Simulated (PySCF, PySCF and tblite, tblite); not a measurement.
**C3H4F2O2Si: a path driven as a shift of bonds, and NMR exchange**

Aim: the barrier and rate of a shift of bonds in C3H4F2O2Si (`O=C/C(F)=C\O[SiH2]F`), and what it does to NMR lines.

Computed with tblite 0.8.0 (tight binding) and PySCF 2.14.0 (DFT, with response routines of our own); each step states its level. Atoms count from 0 throughout.

## 1. The molecule as given

12 atoms, charge 0, multiplicity 1; geometry from: force field or distance geometry start.

Bonds of the start (Å): C1–C2 1.47, C1–H8 1.11, C2–C4 1.35, C2–F3 1.35, C4–H9 1.08, C4–O5 1.38, O0–C1 1.22, O5–Si6 1.66, Si6–F7 1.60, Si6–H10 1.49, Si6–H11 1.49.

## 2. GFN2-xTB relaxation, start minimum

Job settings and geometry (Å):

```
{"job": {"xc": "GFN2-xTB", "basis": "xTB", "kind": "relax"}, "charge": 0, "multiplicity": 1}
O      1.982500    -1.571700    -0.619800
C      2.360200    -0.490800    -0.188700
C      1.501900     0.585600     0.328200
F      2.164700     1.665400     0.794700
C      0.155200     0.585600     0.346500
O     -0.620100    -0.440800    -0.139800
Si    -2.269600    -0.422800     0.006800
F     -2.773100     1.091000    -0.158500
H      3.445900    -0.263800    -0.122800
H     -0.387800     1.440600     0.735000
H     -2.658900    -0.898600     1.362700
H     -2.899800    -1.280300    -1.029000
```

Run with:

```console
$ OMP_NUM_THREADS=1 python ens_run.py task.json out
```

This one command runs the whole study; its stages follow in the order run.

What it wrote:

```text
step      E/eV     max force
  0    -757.88400    1.677
  1    -757.95724    1.873
  2    -758.00198    0.718
  3    -758.02516    0.417
  4    -758.04205    0.379
  5    -758.05036    0.347
  6    -758.06843    0.334
  7    -758.07726    0.239
  8    -758.08215    0.185
  9    -758.08536    0.164
 10    -758.08919    0.168
 11    -758.09330    0.195
 12    -758.09727    0.212
 13    -758.10094    0.184
 14    -758.10409    0.149
 15    -758.10602    0.111
 16    -758.10694    0.099
 17    -758.10772    0.093
 18    -758.10906    0.141
 19    -758.11140    0.209
 20    -758.11459    0.226
 21    -758.11759    0.164
 22    -758.11946    0.093
 23    -758.12043    0.096
 24    -758.12141    0.091
 25    -758.12264    0.093
 26    -758.12383    0.084
 27    -758.12493    0.092
 28    -758.12598    0.090
 29    -758.12695    0.099
 30    -758.12776    0.089
 31    -758.12841    0.063
 32    -758.12901    0.075
 33    -758.12971    0.073
 34    -758.13048    0.067
 35    -758.13119    0.068
 36    -758.13171    0.063
 37    -758.13206    0.053
 38    -758.13235    0.042
 39    -758.13273    0.045
 40    -758.13309    0.053
 41    -758.13335    0.049
 42    -758.13352    0.033
 43    -758.13367    0.034
 44    -758.13380    0.033
 45    -758.13390    0.025
 46    -758.13396    0.025
 47    -758.13401    0.024
 48    -758.13407    0.021
 49    -758.13413    0.020
 50    -758.13417    0.015
 51    -758.13420    0.019
 52    -758.13423    0.019
 53    -758.13427    0.017
 54    -758.13431    0.013
 55    -758.13434    0.013
 56    -758.13436    0.014
 57    -758.13438    0.014
 58    -758.13442    0.016
 59    -758.13447    0.019
 60    -758.13452    0.018
 61    -758.13456    0.016
 62    -758.13460    0.017
 63    -758.13466    0.025
 64    -758.13474    0.029
 65    -758.13485    0.028
 66    -758.13496    0.026
 67    -758.13504    0.020
 68    -758.13508    0.021
 69    -758.13510    0.017
 70    -758.13513    0.017
 71    -758.13518    0.023
 72    -758.13523    0.021
 73    -758.13528    0.021
 74    -758.13534    0.026
 75    -758.13541    0.033
 76    -758.13552    0.040
 77    -758.13567    0.042
 78    -758.13584    0.031
 79    -758.13599    0.026
 80    -758.13607    0.024
 81    -758.13611    0.020
 82    -758.13615    0.020
 83    -758.13619    0.021
 84    -758.13626    0.027
 85    -758.13637    0.031
 86    -758.13651    0.043
 87    -758.13664    0.042
 88    -758.13674    0.035
 89    -758.13680    0.020
 90    -758.13688    0.020
 91    -758.13695    0.016
 92    -758.13698    0.012
 93    -758.13700    0.010
 94    -758.13701    0.007
 95    -758.13701    0.006
 96    -758.13702    0.007
 97    -758.13702    0.008
 98    -758.13703    0.008
 99    -758.13704    0.007
100    -758.13705    0.008
101    -758.13706    0.010
102    -758.13708    0.013
103    -758.13711    0.021
104    -758.13717    0.026
105    -758.13726    0.032
106    -758.13736    0.028
107    -758.13745    0.020
108    -758.13752    0.023
109    -758.13763    0.027
110    -758.13773    0.020
111    -758.13779    0.015
112    -758.13781    0.011
113    -758.13783    0.014
114    -758.13784    0.013
115    -758.13786    0.012
116    -758.13788    0.012
117    -758.13789    0.011
118    -758.13790    0.008
119    -758.13791    0.006
120    -758.13791    0.003
121    -758.13792    0.004
122    -758.13792    0.002
```

Relaxing gained 0.254 eV and moved the atoms by 0.30 Å on average (rms).

## 3. Relaxed scan, to the middle

Job settings and geometry (Å):

```
{"job": {"xc": "GFN2-xTB", "basis": "xTB", "coordinate": [["d", [6, 5], 1], ["d", [6, 0], -1]], "kind": "drive"}, "charge": 0, "multiplicity": 1}
O      1.767235    -1.643017    -0.412865
C      2.252703    -0.588733    -0.089111
C      1.504241     0.611506     0.257899
F      2.262015     1.679100     0.608665
C      0.166426     0.767542     0.276106
O     -0.660918    -0.195856    -0.068133
Si    -2.253041    -0.515322     0.025640
F     -3.015621     0.888394     0.208590
H      3.346244    -0.438696    -0.020978
H     -0.260419     1.723778     0.568558
H     -2.522939    -1.255620     1.240833
H     -2.584726    -1.033761    -1.279893
```

What it wrote:

```text
point  coordinate     E/eV
  0     -2.414     -758.13283
  1     -2.253     -758.12546
  2     -2.088     -758.12861
  3     -1.921     -758.14476
  4     -1.751     -758.21578
  5     -1.591     -758.26846
  6     -1.431     -758.31930
  7     -1.271     -758.36764
  8     -1.113     -758.40948
  9     -0.956     -758.44246
 10     -0.801     -758.45879
 11     -0.646     -758.45729
 12     -0.490     -758.43790
 13     -0.335     -758.40239
 14     -0.179     -758.35246
 15     -0.026     -758.28389
```

The highest point is number 1, 0.2 kcal/mol above the first.

## 4. Relaxed scan, from the middle, back

Job settings and geometry (Å):

```
{"job": {"xc": "GFN2-xTB", "basis": "xTB", "coordinate": [["d", [6, 5], 1], ["d", [6, 0], -1]], "kind": "drive"}, "charge": 0, "multiplicity": 1}
O      0.330691    -1.335848    -0.114486
C      1.376894    -0.664960     0.008686
C      1.364880     0.710222     0.235903
F      2.542497     1.368188     0.355902
C      0.187858     1.422509     0.339018
O     -0.966307     0.926478     0.247741
Si    -1.439544    -0.809709    -0.037433
F     -2.993979    -0.290485     0.043771
H      2.340866    -1.176623    -0.064586
H      0.246943     2.500454     0.513943
H     -1.506768    -1.549178     1.212585
H     -1.494788    -1.104311    -1.459890
```

What it wrote:

```text
point  coordinate     E/eV
  0     -0.198     -758.35946
  1     -0.346     -758.40575
  2     -0.494     -758.43895
  3     -0.642     -758.45718
  4     -0.789     -758.45930
  5     -0.937     -758.44540
  6     -1.085     -758.41670
  7     -1.236     -758.37810
```

## 5. Relaxed scan, from the middle, on

job is that of step 4.

What it wrote:

```text
point  coordinate     E/eV
  0      0.100     -758.20802
  1      0.260     -758.09957
  2      0.428     -757.99971
  3      0.601     -757.93719
  4      0.772     -757.91828
  5      0.937     -757.92964
  6      1.099     -757.95462
  7      1.258     -757.98248
```

The highest point is number 4, 6.7 kcal/mol above the first.

## 6. Nudged elastic band, leg 1

Job settings and geometry (Å):

```
{"job": {"xc": "GFN2-xTB", "basis": "xTB", "kind": "neb"}, "charge": 0, "multiplicity": 1}
O      0.602807    -1.504403    -0.154498
C      1.523221    -0.718454    -0.009953
C      1.363130     0.681236     0.226171
F      2.506851     1.399378     0.362048
C      0.184393     1.346358     0.323459
O     -0.998417     0.840915     0.225122
Si    -1.656559    -0.676605    -0.029071
F     -3.177353    -0.141942     0.053025
H      2.568194    -1.063457    -0.056999
H      0.209108     2.421276     0.503660
H     -1.565995    -1.499895     1.153738
H     -1.553913    -1.074188    -1.413331
```

What it wrote:

```text
image   E - E0 / eV
  0       0.0000
  1       0.3136
  2       0.4309
  3       0.4322
  4       0.3600
  5       0.2072
  6       0.1594
```

The run did not converge, so its numbers are no properties of the molecule.

## 7. Saddle search, leg 1

Job settings and geometry (Å):

```
{"job": {"xc": "GFN2-xTB", "basis": "xTB", "kind": "saddle"}, "charge": 0, "multiplicity": 1}
O      0.196182    -1.193387    -0.207848
C      1.307143    -0.550610    -0.082099
C      1.397355     0.786149     0.147337
F      2.624816     1.349471     0.259925
C      0.261191     1.637317     0.273894
O     -0.888938     1.238189     0.192783
Si    -1.484936    -1.110749    -0.199261
F     -2.838023    -0.246297    -0.069019
H      2.214422    -1.148542    -0.172359
H      0.477188     2.702501     0.454660
H     -1.640225    -1.936548     0.983844
H     -1.626175    -1.527494    -1.581857
```

What it wrote:

```text
step      E/eV     max force
  0    -757.91828   0.0263
  1    -757.91844   0.0036
  2    -757.91131   0.6185
  3    -757.95115   0.1546
  4    -757.97176   0.1894
  5    -757.99575   0.1552
  6    -758.00997   0.1563
  7    -758.02331   0.3659
  8    -758.01825   0.0731
  9    -758.02596   0.0762
 10    -758.03187   0.0834
 11    -758.03745   0.0683
 12    -758.04440   0.1056
 13    -758.05037   0.0556
 14    -758.05268   0.1442
 15    -758.05240   0.0182
 16    -758.05366   0.0422
 17    -758.05314   0.0090
 18    -758.05373   0.0079
 19    -758.05382   0.0073
 20    -758.05383   0.0000
lowest wavenumbers (cm-1): -169.7 58.4 157.7 235.2 304.9 321.4
```

Point group C1; 1 imaginary mode, 170i cm⁻¹, carried by F7, Si6, O0, O5. Steps downhill from it reached both ends.

## 8. DFT refinement, start: PBE0-D3(BJ)/def2-SVP

Job settings and geometry (Å):

```
{"job": {"xc": "PBE0", "basis": "def2-SVP", "kind": "refine"}, "charge": 0, "multiplicity": 1}
O      0.602807    -1.504403    -0.154498
C      1.523221    -0.718454    -0.009953
C      1.363130     0.681236     0.226171
F      2.506851     1.399378     0.362048
C      0.184393     1.346358     0.323459
O     -0.998417     0.840915     0.225122
Si    -1.656559    -0.676605    -0.029071
F     -3.177353    -0.141942     0.053025
H      2.568194    -1.063457    -0.056999
H      0.209108     2.421276     0.503660
H     -1.565995    -1.499895     1.153738
H     -1.553913    -1.074188    -1.413331
```

What it wrote:

```text
step      E/eV     max force
  0    -20554.26273   1.0420
  1    -20554.39985   0.2234
  2    -20554.41264   0.2177
  3    -20554.41504   0.0530
  4    -20554.41535   0.0202
  5    -20554.41537   0.0069
```

Run time: 2 min. Hardware: 1 thread of Arm Neoverse N1, shared host; peak memory 0.63 GiB.

The energy fell by 0.153 eV, and the atoms moved 0.10 Å (root mean square).

**DFT refinement, saddle of leg 1: PBE0-D3(BJ)/def2-SVP**

Job settings and geometry (Å):

```
{"job": {"xc": "PBE0", "basis": "def2-SVP", "kind": "refine"}, "charge": 0, "multiplicity": 1}
O      0.312185    -1.319245    -0.079337
C      1.346635    -0.596959    -0.184651
C      1.346862     0.762937     0.042949
F      2.489110     1.469307    -0.122868
C      0.193696     1.418960     0.473496
O     -0.887459     0.830763     0.669677
Si    -1.420453    -0.881903    -0.058637
F     -2.516544     0.076255    -0.797216
H      2.276428    -1.091871    -0.473445
H      0.249150     2.493497     0.677810
H     -1.849751    -1.300819     1.254285
H     -1.544588    -1.909114    -1.100503
```

What it wrote:

```text
step      E/eV     max force
  0    -20553.92015   1.1008
  1    -20554.02775   0.5371
  2    -20554.04904   0.2616
  3    -20554.05039   0.3451
  4    -20554.05311   0.5620
  5    -20554.06080   0.2117
  6    -20554.06409   0.0777
  7    -20554.06592   0.1846
  8    -20554.06581   0.0263
  9    -20554.06768   0.0420
 10    -20554.06935   0.0542
 11    -20554.07003   0.2293
 12    -20554.07008   0.0492
 13    -20554.07103   0.0554
 14    -20554.07156   0.1300
 15    -20554.07142   0.0212
 16    -20554.07186   0.0397
 17    -20554.07264   0.0457
 18    -20554.07309   0.0795
 19    -20554.07318   0.0702
 20    -20554.07346   0.1493
 21    -20554.07333   0.0544
 22    -20554.07351   0.0258
 23    -20554.07387   0.1239
 24    -20554.07376   0.0238
```

Wall time 8.4 min (1 thread of Arm Neoverse N1, shared host); peak memory 0.63 GiB.

Why it failed: The run ended before it met its thresholds. Numbers from the part that failed are no properties of the molecule.

## 9. Shieldings, start: PBE0/pcSseg-1

Job settings and geometry (Å):

```
{"job": {"kind": "nmr", "xc": "PBE0", "basis": "pcSseg-1", "pop": false}, "charge": 0, "multiplicity": 1}
O      0.602807    -1.504403    -0.154498
C      1.523221    -0.718454    -0.009953
C      1.363130     0.681236     0.226171
F      2.506851     1.399378     0.362048
C      0.184393     1.346358     0.323459
O     -0.998417     0.840915     0.225122
Si    -1.656559    -0.676605    -0.029071
F     -3.177353    -0.141942     0.053025
H      2.568194    -1.063457    -0.056999
H      0.209108     2.421276     0.503660
H     -1.565995    -1.499895     1.153738
H     -1.553913    -1.074188    -1.413331
```

What it wrote:

```text
coarse grid: 11712 points
cycle   1  E = -755.4629781046  dE =  1.394e+00  |g| = 1.076e+00  |ddm| = 3.259e+00
cycle   2  E = -754.9353025127  dE =  5.277e-01  |g| = 1.999e+00  |ddm| = 2.299e+00
cycle   3  E = -755.6496920685  dE = -7.144e-01  |g| = 2.670e-01  |ddm| = 1.728e+00
cycle   4  E = -755.6616310767  dE = -1.194e-02  |g| = 1.040e-01  |ddm| = 2.713e-01
cycle   5  E = -755.6632511852  dE = -1.620e-03  |g| = 2.735e-02  |ddm| = 8.380e-02
cycle   6  E = -755.6633944689  dE = -1.433e-04  |g| = 1.313e-02  |ddm| = 3.389e-02
cycle   7  E = -755.6634298985  dE = -3.543e-05  |g| = 2.573e-03  |ddm| = 1.084e-02
cycle   8  E = -755.6634311495  dE = -1.251e-06  |g| = 7.241e-04  |ddm| = 2.219e-03
final grid: 112664 points
cycle   9  E = -755.7418109760  dE = -1.320e-05  |g| = 1.281e-02  |ddm| = 2.057e-02
cycle  10  E = -755.7417297352  dE =  8.124e-05  |g| = 2.456e-02  |ddm| = 2.417e-02
cycle  11  E = -755.7418392736  dE = -1.095e-04  |g| = 2.076e-03  |ddm| = 1.765e-02
cycle  12  E = -755.7418400464  dE = -7.728e-07  |g| = 3.873e-04  |ddm| = 1.698e-03
cycle  13  E = -755.7418400671  dE = -2.073e-08  |g| = 1.624e-04  |ddm| = 4.256e-04
cycle  14  E = -755.7418400724  dE = -5.302e-09  |g| = 6.539e-05  |ddm| = 1.853e-04
cycle  15  E = -755.7418400733  dE = -9.186e-10  |g| = 1.002e-05  |ddm| = 5.686e-05
converged SCF energy = -755.7418400733

GIAO shielding tensors (ppm)
atom      isotropic    diamagn.    paramagn.     s11        s22        s33       span
  0 O     -174.873     405.791    -580.664   -599.586   -287.186    362.154    961.740
  1 C       -4.470     247.950    -252.421    -82.677    -26.606     95.871    178.548
  2 C       31.538     259.511    -227.973    -50.874     52.507     92.980    143.854
  3 F      372.498     473.021    -100.522    367.387    369.200    380.908     13.521
  4 C       29.217     248.155    -218.939    -56.662     36.146    108.167    164.829
  5 O      192.029     396.347    -204.318    117.405    133.453    325.229    207.825
  6 Si     396.004     875.794    -479.790    350.251    383.830    453.931    103.680
  7 F      311.799     468.008    -156.208    241.584    335.025    358.790    117.205
  8 H       22.440      27.280      -4.841     20.905     22.274     24.139      3.234
  9 H       24.175      27.955      -3.779     21.145     24.162     27.219      6.074
 10 H       26.291      29.247      -2.956     22.417     25.656     30.801      8.384
 11 H       26.285      29.445      -3.160     22.413     25.629     30.813      8.400
```

It took 30 s on 1 thread of Arm Neoverse N1, shared host; peak memory 0.75 GiB.

This run: HOMO -7.63 eV, LUMO -2.59 eV; dipole 2.41 D.

## 10. Shieldings, saddle of leg 1: PBE0/pcSseg-1

Job settings and geometry (Å):

```
{"job": {"kind": "nmr", "xc": "PBE0", "basis": "pcSseg-1", "pop": false}, "charge": 0, "multiplicity": 1}
O      0.312185    -1.319245    -0.079337
C      1.346635    -0.596959    -0.184651
C      1.346862     0.762937     0.042949
F      2.489110     1.469307    -0.122868
C      0.193696     1.418960     0.473496
O     -0.887459     0.830763     0.669677
Si    -1.420453    -0.881903    -0.058637
F     -2.516544     0.076255    -0.797216
H      2.276428    -1.091871    -0.473445
H      0.249150     2.493497     0.677810
H     -1.849751    -1.300819     1.254285
H     -1.544588    -1.909114    -1.100503
```

What it wrote:

```text
coarse grid: 11712 points
cycle   1  E = -755.4614931084  dE =  1.474e+00  |g| = 1.043e+00  |ddm| = 3.266e+00
cycle   2  E = -754.9974952955  dE =  4.640e-01  |g| = 1.911e+00  |ddm| = 2.092e+00
cycle   3  E = -755.6410415862  dE = -6.435e-01  |g| = 2.057e-01  |ddm| = 1.515e+00
cycle   4  E = -755.6479545156  dE = -6.913e-03  |g| = 1.041e-01  |ddm| = 2.469e-01
cycle   5  E = -755.6496519378  dE = -1.697e-03  |g| = 2.605e-02  |ddm| = 7.920e-02
cycle   6  E = -755.6497619431  dE = -1.100e-04  |g| = 1.266e-02  |ddm| = 2.935e-02
cycle   7  E = -755.6497942175  dE = -3.227e-05  |g| = 2.961e-03  |ddm| = 1.159e-02
cycle   8  E = -755.6497958700  dE = -1.653e-06  |g| = 4.377e-04  |ddm| = 2.285e-03
final grid: 112664 points
cycle   9  E = -755.7275401764  dE = -1.582e-05  |g| = 1.277e-02  |ddm| = 1.973e-02
cycle  10  E = -755.7274683843  dE =  7.179e-05  |g| = 2.348e-02  |ddm| = 2.239e-02
cycle  11  E = -755.7275681848  dE = -9.980e-05  |g| = 1.342e-03  |ddm| = 1.621e-02
cycle  12  E = -755.7275685313  dE = -3.465e-07  |g| = 4.362e-04  |ddm| = 1.466e-03
cycle  13  E = -755.7275685572  dE = -2.595e-08  |g| = 1.562e-04  |ddm| = 3.855e-04
cycle  14  E = -755.7275685612  dE = -4.005e-09  |g| = 7.496e-05  |ddm| = 1.742e-04
cycle  15  E = -755.7275685624  dE = -1.119e-09  |g| = 9.891e-06  |ddm| = 6.228e-05
cycle  16  E = -755.7275685624  dE = -1.705e-11  |g| = 4.747e-06  |ddm| = 1.133e-05
converged SCF energy = -755.7275685624

GIAO shielding tensors (ppm)
atom      isotropic    diamagn.    paramagn.     s11        s22        s33       span
  0 O       71.371     401.069    -329.698    -84.304    -24.320    322.737    407.042
  1 C       13.283     249.060    -235.777    -73.388      6.420    106.817    180.205
  2 C       31.570     259.257    -227.687    -49.302     47.087     96.925    146.227
  3 F      375.359     472.524     -97.166    362.845    378.689    384.541     21.697
  4 C        3.313     249.118    -245.805    -79.228    -14.680    103.848    183.077
  5 O      -22.936     402.620    -425.556   -276.747   -135.687    343.626    620.373
  6 Si     426.460     873.261    -446.801    375.636    395.086    508.659    133.023
  7 F      294.517     471.902    -177.385    205.369    309.013    369.170    163.801
  8 H       23.343      27.857      -4.514     21.064     23.153     25.812      4.748
  9 H       22.818      27.817      -5.000     20.734     22.736     24.983      4.249
 10 H       26.439      28.700      -2.262     23.989     24.292     31.035      7.045
 11 H       26.372      28.109      -1.737     21.449     26.671     30.995      9.546
```

Wall time 41 s (1 thread of Arm Neoverse N1, shared host); peak memory 0.76 GiB.

Key values: HOMO -7.60 eV, LUMO -2.90 eV; dipole 3.43 D.

Orbitals, density, ELF and potential are computed afterwards from the orbital file.

Frontier orbitals at PBE0/pcSseg-1, with the share of their density that lies nearest to each atom:

| orbital | energy (eV) | lies on |
| --- | --- | --- |
| HOMO | -7.60 | C2 26 %; O0, O5 about 14 % each; H11 13 % |
| LUMO | -2.90 | C1, C4 about 27 % each; O5 15 %; O0 12 % |

ELF in a plane through or near 8 of the atoms.

Ten even steps from '0' (0.00) to '9' (1.00):
```
0000000000000000000000000000
0000000000000000000000000000
0000000000000000000000000000
0000000015620000000000000000
0000000299981024300000000000
0000000499993167600000000000
0000000059964788710111000000
0000011004493837711211000000
0000256415843678711210000000
0000388861263013168011000000
0000488761053014178122000000
0000267614843678712786200000
0000023102475835724998400000
0000000028975688821798400000
0000000199996157610143000000
0000000199994013300000000000
0000000015740000000000000000
0000000000000000000000000000
0000000000000000000000000000
0000000000000000000000000000
```
The map spans 11.0 Å across and 9.5 Å up, centred on the molecule. Atoms in the plane (x, y in Å): O0 (0.4, -1.3), C1 (-0.9, -1.2), C2 (-1.5, 0.0), C4 (-0.9, 1.2), O5 (0.3, 1.3), Si6 (1.7, 0.0), H8 (-1.4, -2.2), H9 (-1.5, 2.1).

On the surface of density 0.002 e/bohr³ the electrostatic potential runs from -1.47 V near F7 to 1.74 V near Si6.

(Continued in part 2 of 2.)
